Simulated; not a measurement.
**One shape, several levels: triplet CdNH2F**

We compute a comparison of 3 runs (UHF/def2-TZVP, UPBE/def2-TZVP, USVWN5/def2-TZVP) of triplet CdNH2F. 

The calculation is run with an electronic-structure code.

15 further runs of the same task are left out: 15 set aside as unsound or not needed. Runs told in other sessions of the task aren't counted.

## (1) The system as given

CdNH2F: 5 atoms, total charge 0, spin state triplet. SMILES of the parent species: `[NH2][Cd][F]`. The coordinates come from a PBE0-D4/def2-TZVP relaxation. That shape belongs to the parent species and isn't relaxed for this state.

Bond lengths: N1–Cd2 1.998 Å, Cd2–F3 1.935 Å, N1–H4 1.014 Å, N1–H5 1.014 Å. Angles: N1–Cd2–F3 175.2°, Cd2–N1–H4 110.9°, Cd2–N1–H5 110.9°, H4–N1–H5 106.1°.

## (2) A single-point energy at UHF/def2-TZVP (core potential) (run 1)

The input, in.yaml:

```yaml
basis:
  gaussian:
    orbitals: def2-TZVP
crystal:
  periodic: [false, false, false]
  atoms:
    - symbol: N
      position_ang: [-0.333400, 0.922000, -0.346300]
    - symbol: Cd
      position_ang: [0.604700, -0.740300, 0.245400]
    - symbol: F
      position_ang: [1.652200, -2.274900, 0.787100]
    - symbol: H
      position_ang: [-0.955600, 0.728600, -1.123800]
    - symbol: H
      position_ang: [-0.917900, 1.290800, 0.396200]
magnetization:
  spin_polarized: true
  initial_magnetization: 2
hamiltonian:
  xc: hf
output: {orbitals: {seedname: orbitals}}
accuracy: high
total_charge: 0
```

Run with:

```console
$ dft run in.yaml --threads 1 --pin off --max-ram 2610MiB --events-out events.jsonl --progress --plain --runs-dir runs
```

Log:

```text
Warning: RAYON_NUM_THREADS=1 ignored (pool sized by the plan → 1); use --threads N
Functional definition: HF
  name "HF"
  exchange = exact_x
  correlation = 0
1990 factors; integrals over basis functions are off by at most 1.9e-8 eV
mean field evaluation 1: about -8755.1882 eV, gradient 2.7e1 eV
mean field evaluation 2: about -8755.1979 eV, gradient 2.7e1 eV
mean field evaluation 4: about -8758.2231 eV, gradient 2.5e0 eV
mean field evaluation 8: about -8758.3451 eV, gradient 3.5e-1 eV
mean field evaluation 16: about -8758.3547 eV, gradient 6.5e-8 eV
mean field evaluation 32: about -8756.6493 eV, gradient 1.1e1 eV
mean field evaluation 64: about -8754.1445 eV, gradient 9.1e0 eV
mean field evaluation 96: about -8758.3181 eV, gradient 6.2e-1 eV
mean field -8758.35470525 eV, -321.8635987918 hartree, gradient 3.5e-8 eV, S^2 2.014409; 2 other end points of the search recorded, 0 dependent functions left out
reference -8758.35470525 eV, -321.8635987918 hartree; 20, 18 occupied and 94, 96 virtual orbitals, 1990 factors
Total energy: -8758.35470525 eV, -321.8635987918 hartree
```

It took 13 s on 1 thread of Arm Neoverse V2, shared host; peak memory 0.36 GiB.

## (3) The energy at UPBE/def2-TZVP (core potential) (run 2)

The input, input.yaml:

```yaml
crystal:
  periodic: [false, false, false]
  atoms:
    - {symbol: N, position_ang: [-0.333400, 0.922000, -0.346300]}
    - {symbol: Cd, position_ang: [0.604700, -0.740300, 0.245400]}
    - {symbol: F, position_ang: [1.652200, -2.274900, 0.787100]}
    - {symbol: H, position_ang: [-0.955600, 0.728600, -1.123800]}
    - {symbol: H, position_ang: [-0.917900, 1.290800, 0.396200]}
basis:
  gaussian:
    orbitals: def2-TZVP
total_charge: 0
magnetization:
  spin_polarized: true
  initial_magnetization: 2
hamiltonian:
  xc: pbe
accuracy: high
output: {orbitals: {seedname: orbitals}}
```

Run with:

```console
$ dft run input.yaml --threads 1 --pin off --max-ram 2610MiB --events-out events.jsonl --progress --plain --runs-dir runs
```

Log:

```text
Warning: RAYON_NUM_THREADS=1 ignored (pool sized by the plan → 1); use --threads N
Functional definition: PBE
  name "PBE"
  parameter kappa = 0.804
  parameter beta = 0.06672455060314922
  exchange = pbe_x(kappa = kappa, mu = beta*pi^2/3)
  correlation = pbe_c(beta = beta)
1990 factors; integrals over basis functions are off by at most 1.9e-8 eV
mean field evaluation 1: about -8778.6567 eV, gradient 7.0e1 eV
mean field evaluation 2: about -8673.9861 eV, gradient 1.5e2 eV
mean field evaluation 4: about -8780.7273 eV, gradient 6.5e1 eV
mean field evaluation 8: about -8798.4340 eV, gradient 5.2e0 eV
mean field evaluation 16: about -8798.5664 eV, gradient 1.2e-2 eV
mean field evaluation 32: about -8798.5664 eV, gradient 1.1e-7 eV
mean field evaluation 64: about -8798.2309 eV, gradient 7.0e0 eV
mean field -8798.56642241 eV, -323.3413521409 hartree, gradient 3.6e-8 eV, S^2 2.003307; 5 other end points of the search recorded, 0 dependent functions left out
reference -8798.56642659 eV, -323.3413522946 hartree; 20, 18 occupied and 94, 96 virtual orbitals, 1990 factors
Total energy: -8798.56642659 eV, -323.3413522946 hartree
```

Wall time 18 s (1 thread of Arm Neoverse V2, shared host); peak memory 0.37 GiB.

## (4) The energy at USVWN5/def2-TZVP (core potential) (run 3)

The input, job.yaml:

```yaml
crystal:
  periodic: [false, false, false]
  atoms:
    - {symbol: N, position_ang: [-0.333400, 0.922000, -0.346300]}
    - {symbol: Cd, position_ang: [0.604700, -0.740300, 0.245400]}
    - {symbol: F, position_ang: [1.652200, -2.274900, 0.787100]}
    - {symbol: H, position_ang: [-0.955600, 0.728600, -1.123800]}
    - {symbol: H, position_ang: [-0.917900, 1.290800, 0.396200]}
basis:
  gaussian:
    orbitals: def2-TZVP
magnetization:
  spin_polarized: true
  initial_magnetization: 2
hamiltonian:
  xc: {name: SVWN5}
accuracy: high
output: {orbitals: {seedname: orbitals}}
```

Run with:

```console
$ dft run job.yaml --threads 1 --pin off --max-ram 2610MiB --events-out events.jsonl --progress --plain --runs-dir runs
```

Log:

```text
Warning: RAYON_NUM_THREADS=1 ignored (pool sized by the plan → 1); use --threads N
Functional definition: SVWN5
  name "SVWN5"
  exchange = slater_x
  correlation = vwn5_c
1990 factors; integrals over basis functions are off by at most 1.9e-8 eV
mean field evaluation 1: about -8744.1729 eV, gradient 7.3e1 eV
mean field evaluation 2: about -8632.7745 eV, gradient 1.6e2 eV
mean field evaluation 4: about -8745.8402 eV, gradient 6.7e1 eV
mean field evaluation 8: about -8765.3437 eV, gradient 1.3e0 eV
mean field evaluation 16: about -8765.3453 eV, gradient 6.2e-3 eV
mean field evaluation 32: about -8765.3453 eV, gradient 5.0e-8 eV
mean field evaluation 64: about -8764.8347 eV, gradient 9.7e0 eV
mean field -8765.34533054 eV, -322.1204995330 hartree, gradient 5.0e-8 eV, S^2 2.002783; 4 other end points of the search recorded, 0 dependent functions left out
reference -8765.34533399 eV, -322.1204996596 hartree; 20, 18 occupied and 94, 96 virtual orbitals, 1990 factors
Total energy: -8765.34533399 eV, -322.1204996596 hartree
```

It took 8.7 s on 1 thread of Arm Neoverse V2, shared host; peak memory 0.34 GiB.

## (5) The series

```csv
run,level,energy (Eh),HOMO energy (eV),⟨S²⟩,wall time
1,UHF/def2-TZVP (core potential),-321.863599,-5.16,2.014,13 s
2,UPBE/def2-TZVP (core potential),-323.341352,-2.91,2.003,18 s
3,USVWN5/def2-TZVP (core potential),-322.120500,-3.11,2.003,8.7 s
```

## (6) What came out

| quantity | value |
| --- | --- |
| run 3: total energy | -322.12050 Eh |
| run 3: HOMO energy (highest over α and β) | -3.11 eV |
| run 3: ⟨S²⟩ | 2.003 |

**Reading.** Totals of different functionals can't be ranked against each other. All runs together took 39 s, the longest 18 s.
